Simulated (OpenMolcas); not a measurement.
**Sm²⁺ among point charges: CASSCF levels and susceptibility**

Aim: the splitting of the states of Sm²⁺ in the field of 8 point charges, its lowest levels with spin-orbit coupling and its magnetic susceptibility.

Method: state-averaged CASSCF, spin-orbit coupling by RASSI with atomic mean-field integrals. Code: OpenMolcas 26.06.

**1. The system**

```
Species                           : Sm²⁺ (samarium, Z = 62, 60 electrons)
Basis                             : ANO-RCC-VDZP [7s6p4d2f1g], 68 functions
Scalar Hamiltonian                : DKH2, point nucleus
Inactive shells                   : 1s 2s 2p 3s 3p 3d 4s 4p 4d 5s 5p
Active space                      : 6 electrons in 7 orbitals (4f)
Some configurations of this space : 4f6
Orbitals                          : optimised for the highest spin of each parity, averaged over all roots
```

The outer shells:

4f6
```
4f [↑ ][↑ ][↑ ][↑ ][↑ ][↑ ][  ]
```

The ion sits among 8 point charges of -1.5 e arranged as a hexagonal bipyramid (D6h), 3.31 Å from the ion, with the axial distance 3.906 Å.

The work runs as a chain of OpenMolcas steps in one folder; each step below is one input file. Labels, J, g values, rates, χT and fits are worked out afterwards by a script from the matrices that RASSI stores. The input lists half of the charges; inversion (Group=XYZ) makes the rest.

**2. GATEWAY and SEWARD: basis and integrals**

a.inp

```
&GATEWAY
Coord
1

Sm 0.0 0.0 0.0
Basis=ANO-RCC-VDZP
Group=XYZ
NoMove
AngMom=0.0 0.0 0.0
AMFI
XField
4 Angstrom 0
3.310000 0.000000 0.000000 -1.500000
1.655000 2.866544 0.000000 -1.500000
1.655000 -2.866544 0.000000 -1.500000
0.000000 0.000000 3.905800 -1.500000
&SEWARD
```

Log:

```text
Basis set label: SM.ANO-RCC...7S6P4D2F1G.

      Electronic valence basis set:
      ------------------
      Associated Effective Charge  62.000000 au
      Associated Actual Charge     62.000000 au
      Nuclear Model: Point charge

      Shell  nPrim  nBasis  Cartesian Spherical Contaminant
         s      25       7        X
         p      22       6        X
         d      15       4                 X
         f      11       2                 X
         g       4       1                 X
                  Relativistic Douglas-Kroll-Hess integrals:
                    - DKH order of Hamiltonian: 2
                    - DKH order of Properties : 0
                  Atomic mean-field integrals
```

**3. Reference wave functions, septets of even parity, 7 roots**

a.inp

```
&RASSCF
FileOrb=start.orb
Symmetry=1
Spin=7
nActEl=6 0 0
Inactive=15 12
Ras2=0 7
CIRoot=7 7 1
SDav=7
CIMx=300
Iter=120 100
PrWF=0.3
OrbListing=Nothing
MaxOrb=0
>>> COPY $Project.JobIph JOB001
```

start.orb holds the contracted functions of the basis, ordered by shell, or the orbitals of the step before.

Log (excerpt; [...] marks lines left out):

```text
[...]
      Number of active orbitals                  7
[...]
      Spin quantum number                      3.0
[...]
      Active orbitals                            0   7
[...]
      Number of CSFs                             7
      Number of root(s) required                 7
[...]
      Convergence after 10 iterations
[...]
      Natural orbitals and occupation numbers for root  1
      sym 2:  -0.000000   1.000000   1.000000   1.000000   1.000000   1.000000   1.000000
      Natural orbitals and occupation numbers for root  2
      sym 2:   0.000000   1.000000   1.000000   1.000000   1.000000   1.000000   1.000000
      Natural orbitals and occupation numbers for root  3
      sym 2:   1.000000  -0.000000   1.000000   1.000000   1.000000   1.000000   1.000000
::    RASSCF root number  1 Total energy: -10421.57424135
::    RASSCF root number  2 Total energy: -10421.57412716
::    RASSCF root number  3 Total energy: -10421.57111252
::    RASSCF root number  4 Total energy: -10421.57111252
::    RASSCF root number  5 Total energy: -10421.56984271
::    RASSCF root number  6 Total energy: -10421.56984271
::    RASSCF root number  7 Total energy: -10421.56948037
```

**4. CASSCF: quintets of even parity, 140 roots**

a.inp

```
&RASSCF
FileOrb=start.orb
Symmetry=1
Spin=5
nActEl=6 0 0
Inactive=15 12
Ras2=0 7
CIRoot=140 140 1
SDav=140
CIMx=300
Iter=120 100
PrWF=0.3
OrbListing=Nothing
MaxOrb=0
CIOnly
>>> COPY $Project.JobIph JOB002
```

Log (excerpt; [...] marks lines left out):

```text
[...]
      Number of active orbitals                  7
[...]
      Spin quantum number                      2.0
[...]
      Active orbitals                            0   7
[...]
      Number of CSFs                           140
      Number of root(s) required               140
[...]
      Natural orbitals and occupation numbers for root  1
      sym 2:   0.761922   0.828643   0.905279   0.923301   0.904401   0.902725   0.773730
      Natural orbitals and occupation numbers for root  2
      sym 2:   0.761930   0.902729   0.828642   0.923298   0.904947   0.904735   0.773720
      Natural orbitals and occupation numbers for root  3
      sym 2:   0.910765   0.792116   0.912194   0.764368   0.877106   0.818065   0.925385
::    RASSCF root number  1 Total energy: -10421.47315290
::    RASSCF root number  2 Total energy: -10421.47315290
::    RASSCF root number  3 Total energy: -10421.47259866
[...]
::    RASSCF root number 27 Total energy: -10421.45273208
::    RASSCF root number 28 Total energy: -10421.45273208
::    RASSCF root number 29 Total energy: -10421.45243477
::    RASSCF root number 30 Total energy: -10421.45243477
```

CIOnly: the orbitals of an earlier block are kept, and only the CI is solved.

**5. Reference wave functions, triplets of even parity, 162 roots**

a.inp

```
&RASSCF
FileOrb=start.orb
Symmetry=1
Spin=3
nActEl=6 0 0
Inactive=15 12
Ras2=0 7
CIRoot=162 162 1
SDav=588
CIMx=300
Iter=120 100
PrWF=0.3
OrbListing=Nothing
MaxOrb=0
CIOnly
>>> COPY $Project.JobIph JOB003
```

Log (excerpt; [...] marks lines left out):

```text
[...]
      Number of active orbitals                  7
[...]
      Spin quantum number                      1.0
[...]
      Active orbitals                            0   7
[...]
      Number of CSFs                           588
      Number of root(s) required               162
[...]
      Natural orbitals and occupation numbers for root  1
      sym 2:   0.833891   0.858232   0.858232   0.865311   0.867186   0.867186   0.849962
      Natural orbitals and occupation numbers for root  2
      sym 2:   0.822043   0.862642   0.872110   0.874237   0.863562   0.862353   0.843054
      Natural orbitals and occupation numbers for root  3
      sym 2:   0.822090   0.872051   0.862301   0.874231   0.863619   0.862778   0.842930
::    RASSCF root number  1 Total energy: -10421.38937854
::    RASSCF root number  2 Total energy: -10421.38931135
::    RASSCF root number  3 Total energy: -10421.38931135
[...]
::    RASSCF root number 27 Total energy: -10421.38038229
::    RASSCF root number 28 Total energy: -10421.38038229
::    RASSCF root number 29 Total energy: -10421.38037959
::    RASSCF root number 30 Total energy: -10421.38037959
```

CIOnly: the orbitals of an earlier block are kept, and only the CI is solved.

**6. CASSCF: singlets of even parity, 162 roots**

a.inp

```
&RASSCF
FileOrb=start.orb
Symmetry=1
Spin=1
nActEl=6 0 0
Inactive=15 12
Ras2=0 7
CIRoot=162 162 1
SDav=490
CIMx=300
Iter=120 100
PrWF=0.3
OrbListing=Nothing
MaxOrb=0
CIOnly
>>> COPY $Project.JobIph JOB004
```

Log (excerpt; [...] marks lines left out):

```text
[...]
      Number of active orbitals                  7
[...]
      Spin quantum number                      0.0
[...]
      Active orbitals                            0   7
[...]
      Number of CSFs                           490
      Number of root(s) required               162
[...]
      Natural orbitals and occupation numbers for root  1
      sym 2:   0.834408   0.860692   0.862134   0.864421   0.862134   0.860692   0.855519
      Natural orbitals and occupation numbers for root  2
      sym 2:   0.551584   1.084296   1.084296   1.100452   0.743369   0.743369   0.692634
      Natural orbitals and occupation numbers for root  3
      sym 2:   0.467151   1.053908   0.823372   1.144711   0.986706   1.002537   0.521616
::    RASSCF root number  1 Total energy: -10421.35155057
::    RASSCF root number  2 Total energy: -10421.34886649
::    RASSCF root number  3 Total energy: -10421.34883281
[...]
::    RASSCF root number 27 Total energy: -10421.34250490
::    RASSCF root number 28 Total energy: -10421.34250311
::    RASSCF root number 29 Total energy: -10421.34250311
::    RASSCF root number 30 Total energy: -10421.34249980
```

CIOnly: the orbitals of an earlier block are kept, and only the CI is solved.

**7. RASSI: spin-orbit coupling between the states**

a.inp

```
&RASSI
NrOfJobIphs=3 7 86 77
1 2 3 4 5 6 7
1 2 3 4 5 6 7 8 9 10 11 12 13 14 15 16 17 18 19 20 21 22 23 24 25 26 27
28 29 30 31 32 33 34 35 36 37 38 39 40 41 42 43 44 45 46 47 48 49 50 51
52 53 54 55 56 57 58 59 60 61 62 63 64 65 66 67 68 69 70 71 72 73 74 75
76 77 78 79 80 81 82 83 84 85 86
1 2 3 4 5 6 7 8 9 10 11 12 13 14 15 16 17 18 19 20 21 22 23 24 25 26 27
28 29 30 31 32 33 34 35 36 37 38 39 40 41 42 43 44 45 46 47 48 49 50 51
52 53 54 55 56 57 58 59 60 61 62 63 64 65 66 67 68 69 70 71 72 73 74 75
76 77
IphNames
JOB001
JOB002
JOB003
EJob
SpinOrbit
DIPRint=1.0
SOCoupling=1000.0
Subsets=2
Property=9
'ANGMOM' 1 'ANGMOM' 2 'ANGMOM' 3 'MLTPL  1' 1 'MLTPL  1' 2 'MLTPL  1' 3
'AMFI' 1 'AMFI' 2 'AMFI' 3
SOProperty=3
'ANGMOM' 1 'ANGMOM' 2 'ANGMOM' 3
```

Log (excerpt; [...] marks lines left out):

```text
SPIN-FREE ENERGIES:
  (Shifted by EMIN (a.u.) =     -10421.5742413503)
 SF State       Relative EMIN(au)   Rel lowest level(eV)    D:o, cm**(-1)      L_eff
     1             0.0000000000        0.0000000000              0.0000         3.0
     2             0.0001141899        0.0031072654             25.0618         3.0
     3             0.0031288343        0.0851399186            686.6998         3.0
     4             0.0031288343        0.0851399186            686.6998         3.0
     5             0.0043986431        0.1196931761            965.3906         3.0
     6             0.0043986431        0.1196931761            965.3906         3.0
     7             0.0047609829        0.1295529443           1044.9150         3.0
     8             0.1010884522        2.7507569165          22186.3508         2.0
     9             0.1010884522        2.7507569165          22186.3508         2.0
    10             0.1016426880        2.7658384436          22307.9915         2.0
[...]
Eigenvalues of complex Hamiltonian:
   -----------------------------------
  (Shifted by EMIN (a.u.) =     -10421.5742413503)
 SO State       Relative EMIN(au)   Rel lowest level(eV)    D:o, cm**(-1)     J-value
     1            -0.0120697746        0.0000000000              0.0000         0.8
     2            -0.0117826021        0.0078143634             63.0271         1.2
     3            -0.0098930912        0.0592305746            477.7268         1.3
     4            -0.0098930912        0.0592305744            477.7268         1.3
     5            -0.0076054624        0.1214801257            979.8033         1.8
     6            -0.0075334786        0.1234389046            995.6019         1.6
     7            -0.0075334786        0.1234389045            995.6019         1.6
     8            -0.0074532083        0.1256231705           1013.2192         1.6
     9            -0.0074532083        0.1256231699           1013.2192         1.6
    10            -0.0046690833        0.2013830705           1624.2640         1.8
    11            -0.0045943328        0.2034171360           1640.6698         1.8
[...]
```

These steps took 4.1 min in all on 1 thread, shared host.

Spin-free states:

| state | degeneracy | E (cm-1) | free-ion L (%) |
| --- | --- | --- | --- |
| septet | 1 | 0 | F (100) |
| septet | 1 | 25 | F (100) |
| septet | 2 | 687 | F (100) |
| septet | 2 | 965 | F (100) |
| septet | 1 | 1045 | F (100) |
| quintet | 2 | 22186 | D (100) |
| quintet | 2 | 22308 | D (100) |
| quintet | 1 | 22385 | D (100) |
| quintet | 4 | 25383 | L (100) |
| quintet | 1 | 25394 | L (100) |
| quintet | 1 | 25406 | L (100) |
| quintet | 1 | 25411 | L (100) |
| quintet | 1 | 25413 | L (100) |
| quintet | 2 | 25420 | L (100) |
| quintet | 2 | 25433 | L (100) |
| quintet | 1 | 25440 | L (100) |
| quintet | 2 | 25492 | L (100) |
| quintet | 2 | 25648 | L (100) |
| quintet | 2 | 26271 | G (100) |
| quintet | 1 | 26518 | G (100) |
| quintet | 1 | 26529 | G (100) |
| quintet | 2 | 26668 | G (100) |
| quintet | 2 | 26733 | G (100) |
| quintet | 1 | 26752 | G (100) |

With spin-orbit coupling:

| E (cm-1) | Degeneracy | 2S+1 | J | abs mJ (%) | g |
| --- | --- | --- | --- | --- | --- |
| 0.0 | 1 | 7 | 0.79 | 0 (100) |  |
| 63.0 | 1 | 7 | 1.16 | 0 (100) |  |
| 477.7 | 2 | 7 | 1.57 | 1 (100) | 0.00 0.00 0.46 |
| 979.8 | 1 | 7 | 1.77 | 0 (100) |  |
| 995.6 | 2 | 7 | 1.81 | 1 (100) | 0.00 0.00 5.13 |
| 1013 | 2 | 7 | 2.37 | 2 (100) | 0.00 0.00 3.58 |
| 1624 | 1 | 7 | 3.27 | 3 (100) |  |
| 1641 | 1 | 7 | 3.26 | 3 (100) |  |
| 1689 | 1 | 7 | 2.95 | 0 (100) |  |
| 1701 | 2 | 7 | 2.93 | 1 (100) | 0.00 0.00 3.40 |
| 1732 | 2 | 7 | 2.89 | 2 (100) | 0.00 0.00 6.79 |
| 2312 | 2 | 7 | 4.18 | 4 (100) | 0.00 0.00 10.86 |
| 2508 | 1 | 7 | 3.92 | 3 (100) |  |
| 2515 | 1 | 7 | 3.93 | 3 (100) |  |
| 2571 | 2 | 7 | 3.94 | 2 (100) | 0.00 0.00 6.62 |
| 2597 | 2 | 7 | 3.96 | 1 (100) | 0.00 0.00 3.38 |
| 2605 | 1 | 7 | 3.97 | 0 (100) |  |
| 3033 | 2 | 7 | 5.09 | 5 (100) | 0.00 0.00 14.42 |
| 3344 | 2 | 7 | 4.93 | 4 (100) | 0.00 0.00 12.42 |
| 3487 | 1 | 7 | 4.93 | 3 (100) |  |
| 3490 | 1 | 7 | 4.94 | 3 (100) |  |
| 3571 | 2 | 7 | 4.96 | 2 (100) | 0.00 0.00 6.54 |
| 3616 | 2 | 7 | 4.98 | 1 (100) | 0.00 0.00 3.30 |
| 3630 | 1 | 7 | 4.99 | 0 (100) |  |

The table of states holds 24 of 106 computed; the rest, higher up, is left out. Principal g values are given for doublets only; a zero marks a field direction without first-order Zeeman splitting.

Powder χT (cm³ K/mol): 0.04 at 2 K, 0.11 at 5 K, 0.22 at 10 K, 0.44 at 20 K, 0.85 at 50 K, 1.14 at 100 K, 1.31 at 150 K, 1.45 at 200 K, 1.57 at 250 K, 1.67 at 300 K.

Orbitals of the lowest block (energies include the constant potential of the surroundings):

```csv
shell,space,energy (hartree),mean occupation,⟨r²⟩ (bohr²)
1s,inactive,-1726.1926,2.000,0.000671
2s,inactive,-285.2980,2.000,0.0110
2p,inactive,-254.6412,6.000,0.00886
3s,inactive,-63.2110,2.000,0.0737
3p,inactive,-53.3631,6.000,0.0737
3d,inactive,-39.7850,10.000,0.0625
4s,inactive,-12.2427,2.000,0.379
4p,inactive,-8.8987,6.000,0.427
4d,inactive,-4.0402,10.000,0.526
4f,RAS2,,6.000,1.10
5s,inactive,-0.5821,2.000,2.34
5p,inactive,0.3102,6.000,3.17
```

**8. What came out**

| quantity | value |
| --- | --- |
| method | CASSCF |
| spin-free ground state | septet, 1-fold in its orbital part |
| first state of the same spin within the active space | septet at 25.1 cm⁻¹ |
| lowest level | 1-fold |
| next level | 63.0 cm⁻¹ |
| χT at 300 K | 1.67 cm³ K/mol |
| effective moment at 300 K | 3.65 μB |

In words: The spin-free ground state (septet) comes to 100 % from free-ion F terms and keeps the highest spin of the shell. The quintets, triplets, singlets rest on orbitals optimised for another spin in at least one step, which raises them against the optimised states. Not all states of the active space went into the spin-orbit step. High states of lower spin are left out of the spin-orbit mixing, and CASSCF puts spin-flip levels too high. This is an electrostatic model: the charges have no orbitals.
